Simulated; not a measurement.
**C2H7ClSi: vertical energies of changing the electron count, by script**

What does it cost to change the electron count of C2H7ClSi? Wanted for C2H7ClSi: vertical energies of changing the electron count. SMILES: CC([SiH3])Cl.

Program: an electronic-structure code, driven from Python. Level of theory: r2SCAN/def2-SVPD. These are calculated values, not measurements.

## (1) The system

Bond lengths: C1–C2 1.476 Å, C2–Si3 1.835 Å, C2–Cl4 1.726 Å, C1–H5 1.161 Å, C1–H6 1.105 Å, C1–H7 1.110 Å, C2–H8 1.121 Å, Si3–H9 1.523 Å, Si3–H10 1.521 Å, Si3–H11 1.481 Å. Angles (14 of 18 angles, heavy atoms first): C1–C2–Si3 114.2°, C1–C2–Cl4 111.6°, Si3–C2–Cl4 106.6°, C1–C2–H8 108.6°, Si3–C2–H8 108.0°, Cl4–C2–H8 107.5°, C2–C1–H5 110.0°, C2–C1–H6 115.8°, C2–C1–H7 114.6°, C2–Si3–H9 113.3°, C2–Si3–H10 110.6°, C2–Si3–H11 113.3°, H5–C1–H6 103.6°, H5–C1–H7 104.9°.

The script holds or builds the structure itself.

## (2) The code

ip_c2h7clsi.py

```python
"""Vertical ionisation energy and electron affinity of C2H7ClSi."""

import dft as az
from ase import Atoms


def total_energy(molecule, charge=0, unpaired=0):
    calc = (
        molecule.calculation()
        .basis(gaussian="def2-SVPD")
        .functional("r2scan")
        .scf(lower_state_search="light")
    )
    if charge:
        calc = calc.charge(charge)
    if unpaired:
        calc = calc.spin("collinear", total=unpaired)
    report = calc.run(threads=1, pin="off").report
    if report["published_state_doubts"]:
        print("  doubts:", report["published_state_doubts"])
    return report["free_energy_ev"]


def main() -> None:
    atoms = Atoms(["C", "C", "Si", "Cl", "H", "H", "H", "H", "H", "H", "H"], positions=[
        (-0.6967, 1.181, -0.0631),
        (-0.2537, -0.1217, -0.5967),
        (0.9429, -1.0058, 0.4766),
        (-1.5837, -1.1939, -0.8416),
        (-1.4516, 1.6733, -0.7943),
        (-1.2479, 1.1464, 0.8937),
        (0.1135, 1.9303, 0.0566),
        (0.2319, 0.0461, -1.5925),
        (0.4168, -1.2576, 1.883),
        (2.1899, -0.1634, 0.6949),
        (1.404, -2.2916, -0.0959),
    ])
    c2h7clsi = az.Crystal.molecule_from_ase(atoms)

    # delta-SCF style differences, no relaxation
    parent = total_energy(c2h7clsi, 0, 0)
    cation = total_energy(c2h7clsi, 1, 1)
    print(f"E(N)   = {parent:.5f} eV")
    print(f"E(N-1) = {cation:.5f} eV  (1 unpaired)")
    print(f"vertical ionisation energy {cation - parent:.3f} eV")
    anion = total_energy(c2h7clsi, -1, 1)
    print(f"E(N+1) = {anion:.5f} eV  (1 unpaired)")
    print(f"vertical electron affinity {parent - anion:.3f} eV" + ("" if anion < parent else " (unbound in this basis)"))
    print(f"fundamental gap IP - EA = {cation + anion - 2 * parent:.3f} eV")


if __name__ == "__main__":
    main()
```

## (3) The calls as engine input

The package turns the script's settings into the engine's input (first run):

```yaml
crystal:
  periodic: [false, false, false]
  atoms:
    - { symbol: C, position_ang: [-0.6967, 1.181, -0.0631] }
    - { symbol: C, position_ang: [-0.2537, -0.1217, -0.5967] }
    - { symbol: Si, position_ang: [0.9429, -1.0058, 0.4766] }
    - { symbol: Cl, position_ang: [-1.5837, -1.1939, -0.8416] }
    - { symbol: H, position_ang: [-1.4516, 1.6733, -0.7943] }
    - { symbol: H, position_ang: [-1.2479, 1.1464, 0.8937] }
    - { symbol: H, position_ang: [0.1135, 1.9303, 0.0566] }
    - { symbol: H, position_ang: [0.2319, 0.0461, -1.5925] }
    - { symbol: H, position_ang: [0.4168, -1.2576, 1.883] }
    - { symbol: H, position_ang: [2.1899, -0.1634, 0.6949] }
    - { symbol: H, position_ang: [1.404, -2.2916, -0.0959] }
basis:
  gaussian:
    orbitals: def2-SVPD
hamiltonian:
  xc: r2scan
scf:
  lower_state_search: light
```

## (4) The run

On the command line:

```
> python ip_c2h7clsi.py
```

The log of the run:

```text
E(N)   = -22577.52819 eV
E(N-1) = -22567.50139 eV  (1 unpaired)
vertical ionisation energy 10.027 eV
E(N+1) = -22576.03074 eV  (1 unpaired)
vertical electron affinity -1.497 eV (unbound in this basis)
fundamental gap IP - EA = 11.524 eV
```

Run time: 2 min. Hardware: 1 thread of Arm Neoverse V1, shared host; peak memory 0.55 GiB.

## (5) Inputs of later runs

The engine's inputs for the other runs:

Run 2, against run 1:

```diff
@@ -19,0 +20,4 @@
+magnetization:
+  spin_polarized: true
+  initial_magnetization: 1.0
+total_charge: 1.0
```

Run 3, against run 1:

```diff
@@ -19,0 +20,4 @@
+magnetization:
+  spin_polarized: true
+  initial_magnetization: 1.0
+total_charge: -1.0
```

## (6) The runs side by side

The 3 runs, in the order started:

| run | system | unpaired or total moment | energy (eV) | <S²> | SCF cycles | CPU time (s) |
| --- | --- | --- | --- | --- | --- | --- |
| 1 | C2H7ClSi | not set | -22577.5282 | 0.00 | 17 | 12 |
| 2 | C2H7ClSi, charge +1 | 1 | -22567.5014 | 0.75 | 52 | 47 |
| 3 | C2H7ClSi, charge -1 | 1 | -22576.0307 | 0.75 | 60 | 60 |

Totals carry meaning only in balanced differences at one level of theory.

## (7) What came out

```
                  quantity      value
vertical ionisation energy  10.027 eV
vertical electron affinity  -1.497 eV
             runs compared          3
```

**Reading.** The ionisation energy is a difference of two total energies at the neutral geometry. The added electron isn't bound in this basis, so the negative affinity reflects the basis as much as the molecule. At this unrelaxed geometry removing an electron costs 10.03 eV and an added one is unbound in this basis (by 1.50 eV). Caveats:
- The geometry is a force-field or estimated start, not a minimum of this method, and the basis set is short of its limit. All parts are taken at fixed geometry, without zero-point energy. At an unrelaxed start these energies can be a whole eV from those at the minimum, and a small affinity can change sign.
- A negative electron affinity means that the anion is unbound here; its size hangs on the basis and tends to about zero as the basis grows, and so does its part in any gap built on it.
